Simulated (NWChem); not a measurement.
System: bromotrifluoromethane (CBrF3); SMILES FC(Br)(F)F

Program: NWChem. Pople sets run with spherical d functions. Coordinates come from a PBE0/def2-SVP optimisation. B3LYP is NWChem's, with the RPA form of VWN correlation.

### Question
Order these by “dipole (D)”, lowest first: B3LYP/aug-cc-pVTZ; B3LYP/3-21G; B3LYP/STO-3G; B3LYP/6-31G*.

### Answer
B3LYP/6-31G* (0.04), B3LYP/3-21G (0.21), B3LYP/aug-cc-pVTZ (0.41), B3LYP/STO-3G (1.01)
